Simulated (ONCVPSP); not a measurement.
# Ni: generating and testing an ONCV potential

Do these settings give a usable potential? It is generated, then checked for transferability, scattering, ghosts and hardness.

Program: ONCVPSP 4.0.1.1 (patched build). Reference atom: LDA (Perdew-Wang 92), scalar-relativistic, spherical and spin-unpolarised. All values are calculated.

## (1) Settings

The settings as typed:

```json
{"element": "nickel (Ni, Z = 28)", "type": "optimised norm-conserving Vanderbilt (ONCV)", "frozen core": "[Ne]", "valence charge": "18", "reference configuration": "3s2 3p6 3d8 4s1 (charge +1)", "partial waves": "3s+4s: rc 1.40 bohr, ncon 4, nbas 7, qcut 8.2 1/bohr, 2 projectors; 3p: rc 0.85 bohr, ncon 4, nbas 7, qcut 10.1 1/bohr, 2 projectors, debl 3.4 Ha; 3d: rc 1.25 bohr, ncon 3, nbas 7, qcut 14.3 1/bohr, 2 projectors, debl 3.2 Ha", "local potential": "polynomial inside 0.70 bohr (lpopt 5, dvloc0 0 Ha)", "core correction": "Teter function, fcfact 2.75, rcfact 1.75"}
```

The outer shells as boxes (Hund's rule for the drawing; the calculation is spin-unpolarised):

```
[Ne] core
3s [↑↓]
3p [↑↓][↑↓][↑↓]
3d [↑↓][↑↓][↑↓][↑ ][↑ ]
4s [↑ ]
```

## (2) The generation run

Ni.dat reads:

```
# ATOM AND REFERENCE CONFIGURATION
# atsym  z   nc   nv     iexc    psfile
  Ni 28.00    3    4  -001012      upf
#
#   n    l    f
    1    0    2.00
    2    0    2.00
    2    1    6.00
    3    0    2.00
    3    1    6.00
    3    2    8.00
    4    0    1.00
#
# PSEUDOPOTENTIAL AND OPTIMIZATION
# lmax
    2
#
#   l,   rc,      ep,       ncon, nbas, qcut
    0    1.40    0.00    4    7    8.20
    1    0.85    0.00    4    7   10.10
    2    1.25    0.00    3    7   14.30
#
# LOCAL POTENTIAL
# lloc, lpopt,  rc(5),   dvloc0
    4    5    0.70    0.00
#
# VANDERBILT-KLEINMAN-BYLANDER PROJECTORs
# l, nproj, debl
    0    2    0.90
    1    2    3.40
    2    2    3.20
#
# MODEL CORE CHARGE
# icmod, fcfact, rcfact
    3    2.75    1.75
#
# LOG DERIVATIVE ANALYSIS
# epsh1, epsh2, depsh
   -6.00    5.00    0.04
#
# OUTPUT GRID
# rlmax, drl
    6.00    0.01
#
# TEST CONFIGURATIONS
# ncnf
    4
# nvcnf
#   n    l    f
    4
    3    0    2.00
    3    1    6.00
    3    2    8.00
    4    0    2.00
#
    4
    3    0    2.00
    3    1    6.00
    3    2    8.00
    4    0    0.00
#
    4
    3    0    2.00
    3    1    6.00
    3    2    7.00
    4    0    0.00
#
    4
    3    0    2.00
    3    1    6.00
    3    2    6.00
    4    0    0.00
#
```

Started as:

```bash
$ oncvpsp.x < Ni.dat > Ni.out
```

The output, Ni.out (without the consistency checks and plot data):

```text
ONCVPSP  (Optimized Norm-Conservinng Vanderbilt PSeudopotential)
scalar-relativistic version 4.0.1.1, modified

#   n    l    f        energy (Ha)
    1    0    2.00    -3.0150453E+02
    2    0    2.00    -3.6340413E+01
    2    1    6.00    -3.1355072E+01
    3    0    2.00    -4.3985639E+00
    3    1    6.00    -2.9568662E+00
    3    2    8.00    -6.7117590E-01
    4    0    1.00    -4.9632983E-01

Reference configufation results
  iterations    27
  all-electron total energy (Ha)   -1.51770746D+03

Begin loop to  construct optimized pseudo wave functions
and semi-local pseudopoentials for all angular momenta

Calculating optimized projector #   1

 for l=   0

    Fraction of norm inside rc  0.974993
    Optimizing pswf for qcut=   8.19 a_B^-1,  ecut=  33.56 Ha
    Residual kinetic energy error=  3.48D-06 Ha

    Energy error per electron        Cutoff
         Ha          eV             Ha
         0.01000     0.27211       11.45
         0.00100     0.02721       14.60
         0.00010     0.00272       24.32
         0.00001     0.00027       30.70

Calculating optimized projector #   2

 for l=   0

    Fraction of norm inside rc  0.078304
    Optimizing pswf for qcut=   8.19 a_B^-1,  ecut=  33.56 Ha
    Residual kinetic energy error=  1.66D-05 Ha

    Energy error per electron        Cutoff
         Ha          eV             Ha
         0.01000     0.27211        8.67
         0.00100     0.02721       12.83
         0.00010     0.00272       27.78
         0.00001     0.00027       39.20

   Wellstate for l =  1  n =  5
     eigenvalue =   0.4431
     asymptotic potential =   0.9431
     half-point radius =  4.8585

Calculating optimized projector #   1

 for l=   1

    Fraction of norm inside rc  0.644712
    Optimizing pswf for qcut=  10.12 a_B^-1,  ecut=  51.21 Ha
    Residual kinetic energy error=  4.26D-04 Ha

    Energy error per electron        Cutoff
         Ha          eV             Ha
         0.01000     0.27211       30.84
         0.00100     0.02721       39.04
         0.00010     0.00272      168.06
         0.00001     0.00027      209.49

Calculating optimized projector #   2

 for l=   1

    Fraction of norm inside rc  0.022234
    Optimizing pswf for qcut=  10.12 a_B^-1,  ecut=  51.21 Ha
    Residual kinetic energy error=  3.24D-05 Ha

    Energy error per electron        Cutoff
         Ha          eV             Ha
         0.01000     0.27211       21.71
         0.00100     0.02721       30.97
         0.00010     0.00272       38.94
         0.00001     0.00027       92.55

   Wellstate for l =  2  n =  5
     eigenvalue =   2.5288
     asymptotic potential =   3.0288
     half-point radius =  2.7735

Calculating optimized projector #   1

 for l=   2

    Fraction of norm inside rc  0.749962
    Optimizing pswf for qcut=  14.30 a_B^-1,  ecut= 102.31 Ha
    Residual kinetic energy error=  6.88D-08 Ha

    Energy error per electron        Cutoff
         Ha          eV             Ha
         0.01000     0.27211       59.80
         0.00100     0.02721       71.72
         0.00010     0.00272       81.31
         0.00001     0.00027       89.10

Calculating optimized projector #   2

 for l=   2

    Fraction of norm inside rc  0.071477
    Optimizing pswf for qcut=  14.30 a_B^-1,  ecut= 102.31 Ha
    Residual kinetic energy error=  1.49D-07 Ha

    Energy error per electron        Cutoff
         Ha          eV             Ha
         0.01000     0.27211       56.71
         0.00100     0.02721       70.57
         0.00010     0.00272       81.45
         0.00001     0.00027       90.02

Construct Vanderbilt / Kleinmman-Bylander projectors

B matrix Hermiticity error, ll=   0
   1   2    4.7279E-04

  Orthonormal projector coefficients  1.7875E+01  2.3773E+00

B matrix Hermiticity error, ll=   1
   1   2   -3.3464E-04

  Orthonormal projector coefficients  1.2495E+01  2.5516E+00

B matrix Hermiticity error, ll=   2
   1   2   -3.1695E-04

  Orthonormal projector coefficients -6.3431E+00 -2.7294E+00

Model core correction analysis
  based on d2Exc/dn_idn_j

d2excae - all-electron derivatives

   -4.127978D-02   -3.870059D-02   -2.938988D-02   -2.790611D-03
   -3.870071D-02   -3.722878D-02   -2.884667D-02   -3.408034D-03
   -2.939016D-02   -2.884684D-02   -2.655674D-02   -8.789459D-03
   -2.790555D-03   -3.407801D-03   -8.785194D-03   -4.198076D-02

d2excps - pseudofunction derivatives with no core correction

   -5.150290D-02   -4.184969D-02   -3.212309D-02   -3.781528D-03
   -4.185037D-02   -3.996845D-02   -3.259985D-02   -3.632464D-03
   -3.212351D-02   -3.260003D-02   -2.904656D-02   -8.850595D-03
   -3.781757D-03   -3.632240D-03   -8.846332D-03   -4.206356D-02

rms 2nd derivative error    3.384231E-03

rmatch, rhocmatch    0.3712   63.3300

Teter function model core charge with specified parameters

d2excps - pseudofunction derivatives with core correction

   -3.844521D-02   -3.534715D-02   -2.829029D-02   -2.808540D-03
   -3.534712D-02   -3.556081D-02   -2.966266D-02   -3.187733D-03
   -2.829036D-02   -2.966276D-02   -2.698491D-02   -8.602181D-03
   -2.808469D-03   -3.187488D-03   -8.597912D-03   -4.198921D-02

rms 2nd derivative error    1.529105E-03

Pseudoatom total energy -169.205114

Diagnostic tests using Vanderbilt-Kleinman-Bylander pseudopotentials
  1 or more projectors used as specified by nproj input data

   l    rcore       rmatch      e in        delta e   norm test  slope test

   0   1.4009017   1.4434361  -4.3985639   0.0000055   1.0002222   1.0001967
   0   1.4009017   1.4434361  -0.4963298   0.0000045   1.0000332   1.0000258

   1   0.8526587   0.8785473  -2.9568662  -0.0000563   1.0002026   1.0002670
   1   0.8526587   0.8785473   0.4431338   0.0000311   1.0005006   1.0005006

   2   1.2503915   1.2883561  -0.6711759  -0.0000067   1.0001120   1.0001210
   2   1.2503915   1.2883561   2.5288241   0.0000472   1.0002753   1.0002753

 Testing for bound ghosts
   n   l    E NL Schr. Eq   E Basis Diag.   E Cutoff

   1   0       -4.398558       -4.398554     97.18
   2   0       -0.496325       -0.431015     97.18

   2   1       -2.956922       -2.953762    305.38

   3   2       -0.671183       -0.667155    165.14

 Testing for highly-localized positive-energy ghosts
       l    <radius>/rc     E Basis Diag.   E Cutoff

Test configuration 0

   n   l     f        eae           eps        diff
   1   0  2.0000 -301.50453291
   2   0  2.0000  -36.34041251
   2   1  6.0000  -31.35507187
   3   0  2.0000   -4.39856387   -4.39855835    5.52D-06
   3   1  6.0000   -2.95686622   -2.95692248   -5.63D-05
   3   2  8.0000   -0.67117590   -0.67118257   -6.67D-06
   4   0  1.0000   -0.49632983   -0.49632536    4.47D-06

    Total energies and differences
      AE_ref= -1.51770746D+03  AE_tst= -1.51770746D+03  dif=  0.00D+00
      PS_ref= -1.69205114D+02  PS_tst= -1.69205114D+02  dif=  3.98D-13
      PSP excitation error= -3.98D-13

Test configuration 1

   n   l     f        eae           eps        diff
   1   0  2.0000 -301.16499621
   2   0  2.0000  -36.00806778
   2   1  6.0000  -31.02210308
   3   0  2.0000   -4.06083458   -4.06079999    3.46D-05
   3   1  6.0000   -2.61874951   -2.61892151   -1.72D-04
   3   2  8.0000   -0.33590010   -0.33573674    1.63D-04
   4   0  2.0000   -0.21533508   -0.21536938   -3.43D-05

    Total energies and differences
      AE_ref= -1.51770746D+03  AE_tst= -1.51806003D+03  dif= -3.53D-01
      PS_ref= -1.69205114D+02  PS_tst= -1.69557745D+02  dif= -3.53D-01
      PSP excitation error=  5.35D-05

Test configuration 2

   n   l     f        eae           eps        diff
   1   0  2.0000 -301.89807023
   2   0  2.0000  -36.72270517
   2   1  6.0000  -31.73833666
   3   0  2.0000   -4.78763583   -4.78793837   -3.03D-04
   3   1  6.0000   -3.34620687   -3.34620022    6.65D-06
   3   2  8.0000   -1.05508246   -1.05539548   -3.13D-04

    Total energies and differences
      AE_ref= -1.51770746D+03  AE_tst= -1.51705871D+03  dif=  6.49D-01
      PS_ref= -1.69205114D+02  PS_tst= -1.68556351D+02  dif=  6.49D-01
      PSP excitation error= -2.04D-05

Test configuration 3

   n   l     f        eae           eps        diff
   1   0  2.0000 -302.64992471
   2   0  2.0000  -37.49529491
   2   1  6.0000  -32.50886414
   3   0  2.0000   -5.51529643   -5.51849210   -3.20D-03
   3   1  6.0000   -4.06588002   -4.06656921   -6.89D-04
   3   2  7.0000   -1.74158158   -1.74026899    1.31D-03

    Total energies and differences
      AE_ref= -1.51770746D+03  AE_tst= -1.51566947D+03  dif=  2.04D+00
      PS_ref= -1.69205114D+02  PS_tst= -1.67167284D+02  dif=  2.04D+00
      PSP excitation error=  1.59D-04

Test configuration 4

   n   l     f        eae           eps        diff
   1   0  2.0000 -303.52689441
   2   0  2.0000  -38.39946203
   2   1  6.0000  -33.41073004
   3   0  2.0000   -6.34069124   -6.34742076   -6.73D-03
   3   1  6.0000   -4.88137573   -4.88105987    3.16D-04
   3   2  6.0000   -2.52776430   -2.52078460    6.98D-03

    Total energies and differences
      AE_ref= -1.51770746D+03  AE_tst= -1.51354262D+03  dif=  4.16D+00
      PS_ref= -1.69205114D+02  PS_tst= -1.65044013D+02  dif=  4.16D+00
      PSP excitation error=  3.73D-03
```

Run time: 4.8 s. Hardware: 1 thread of Neoverse-N1, shared host.

Partial waves on a coarse radial grid (AE all-electron, PS pseudo):

```
r (bohr)   3d AE   3d PS
   0.070  0.0416  0.0072
   0.140  0.1917  0.0538
   0.210  0.3929  0.1633
   0.280  0.5882  0.3348
   0.350  0.7483  0.5437
   0.420  0.8639  0.7525
   0.490  0.9372  0.9247
   0.560  0.9751  1.0370
   0.630  0.9854  1.0837
   0.700  0.9757  1.0755
   0.770  0.9522  1.0317
   0.840  0.9196  0.9715
   0.910  0.8814  0.9093
   0.980  0.8401  0.8520
   1.050  0.7975  0.8012
   1.120  0.7547  0.7553
   1.190  0.7125  0.7124
   1.260  0.6714  0.6714
   1.330  0.6319  0.6318
   1.400  0.5940  0.5939
   1.470  0.5579  0.5578
   1.540  0.5237  0.5236
   1.610  0.4912  0.4912
   1.680  0.4606  0.4606
   1.750  0.4317  0.4317
   1.820  0.4046  0.4045
```

Densities times 4π (e/bohr³); a dash where the program caps the true core:

```
r (bohr)  pseudo valence  true core  model core
   0.070           21.55          –       167.9
   0.210           36.11          –       124.7
   0.350           59.14      89.85       67.65
   0.490           66.81      8.488       25.65
   0.630           52.49     0.7382       6.192
   0.770           31.86     0.0629      0.7581
   0.910           17.27   0.005415     0.01803
   1.050           9.293   0.000471    0.003219
   1.190           5.136  4.144e-05    0.001169
   1.330           2.941  3.742e-06   3.587e-05
   1.470           1.761  3.477e-07   0.0001324
   1.610           1.107          0   1.135e-06
   1.750          0.7285          0    1.74e-05
```

## (3) Transferability, from the output's test configurations

The tests as a table, with energies relative to 3s2 3p6 3d8 4s1.

```csv
valence configuration,charge,ΔE all-electron (eV),error AE − PS (meV)
3s2 3p6 3d8 4s2,0,-9.594,+1.5
3s2 3p6 3d8 4s0,+2,17.653,-0.6
3s2 3p6 3d7 4s0,+3,55.457,+4.3
3s2 3p6 3d6 4s0,+4,113.331,+101
```

## (4) Scattering by logarithmic derivatives

Taken from the files of the generation run. The phase is arctan(r·R′/R) of the radial function R, unwrapped, with energies in Ha. A pole is an energy at which the radial function vanishes at the test radius. The pseudo phase is shifted by a multiple of π to meet the all-electron one at the reference energy. Levels narrower than the energy grid can be missing from the poles. The last column is the largest difference on the grid between −0.5 and +0.5 Ha.

```tsv
channel	radius (bohr)	reference (Ha)	poles AE	poles PS	window around the reference with phases within 0.05 rad (Ha)	largest difference near zero (rad)
s	1.42	-0.50	-4.10	-4.10	the whole range	0.001
p	0.86	-2.96	2.13	2.13	the whole range	0.000
d	1.27	-0.67	0.32	0.32	the whole range	0.000
```

Phases (rad) along the scan:

| E (Ha) | s AE | s PS | p AE | p PS |
| --- | --- | --- | --- | --- |
| -5.96 | 1.151 | 1.151 | 0.097 | 0.097 |
| -5.40 | 0.984 | 0.984 | -0.191 | -0.191 |
| -4.84 | 0.012 | 0.011 | -0.479 | -0.479 |
| -4.28 | -1.461 | -1.461 | -0.725 | -0.725 |
| -3.72 | -1.695 | -1.695 | -0.918 | -0.918 |
| -3.16 | -1.797 | -1.797 | -1.064 | -1.064 |
| -2.60 | -1.876 | -1.876 | -1.174 | -1.174 |
| -2.04 | -1.959 | -1.959 | -1.260 | -1.260 |
| -1.48 | -2.064 | -2.064 | -1.327 | -1.327 |
| -0.92 | -2.218 | -2.218 | -1.383 | -1.383 |
| -0.36 | -2.472 | -2.472 | -1.428 | -1.428 |
| 0.20 | -2.905 | -2.905 | -1.468 | -1.468 |
| 0.76 | -3.478 | -3.480 | -1.502 | -1.502 |
| 1.32 | -3.928 | -3.931 | -1.532 | -1.532 |
| 1.88 | -4.192 | -4.195 | -1.559 | -1.559 |
| 2.44 | -4.347 | -4.350 | -1.585 | -1.585 |
| 3.00 | -4.446 | -4.450 | -1.609 | -1.609 |
| 3.56 | -4.514 | -4.519 | -1.632 | -1.632 |
| 4.12 | -4.565 | -4.571 | -1.654 | -1.654 |
| 4.68 | -4.605 | -4.613 | -1.676 | -1.676 |

## (5) Plane-wave cutoff and ghosts

Read off the output, the cutoffs (Ha) at which the residual kinetic energy of the hardest occupied pseudo-wave falls to 1 and 0.1 mHa per electron: 72 Ha and 168 Ha.

The program's own ghost test: no bound ghost flagged; no localised positive-energy state flagged.

Cutoff (Ha) at which the first wave of each channel reaches a given error (Ha per electron):

```csv
error,s,p,d
1.0e-02,11.4,30.8,59.8
3.2e-03,13.1,34.8,66.1
1.0e-03,14.6,39.0,71.7
3.2e-04,16.9,67.9,76.8
1.0e-04,24.3,168.1,81.3
3.2e-05,27.9,192.4,85.5
1.0e-05,30.7,209.5,89.1
```

## (6) What came out

| quantity | value |
| --- | --- |
| cutoffs for 1 and 0.1 mHa per electron, occupied waves | 72 Ha and 168 Ha |
| bound ghosts | none found |
| GHOST(+) flags | none at low energy |
| largest test error (AE − PS) | +101 meV, for 3s2 3p6 3d6 4s0 |
| largest phase difference near zero energy, channels read | 0.001 rad |
| rms error of d²Exc/dn², without and with the model core | 3.38 and 1.53 mHa |

What this shows: By total energies transferability is fair for so large an energy: the largest error is 101 meV on 113.3 eV, for 3s2 3p6 3d6 4s0. That test lies far up in energy; among those under 40 eV, nearer to bonding, the largest error is 1.5 meV. The potential is very hard: the looser tolerance needs 72 Ha. At the looser tolerance the 3d wave is the slowest; 3p needs 39 Ha. It is free of bound ghosts as far as tested. Near zero energy the phases of the channels with partial waves agree within 0.001 rad. All of this concerns the isolated atom, not yet a solid.
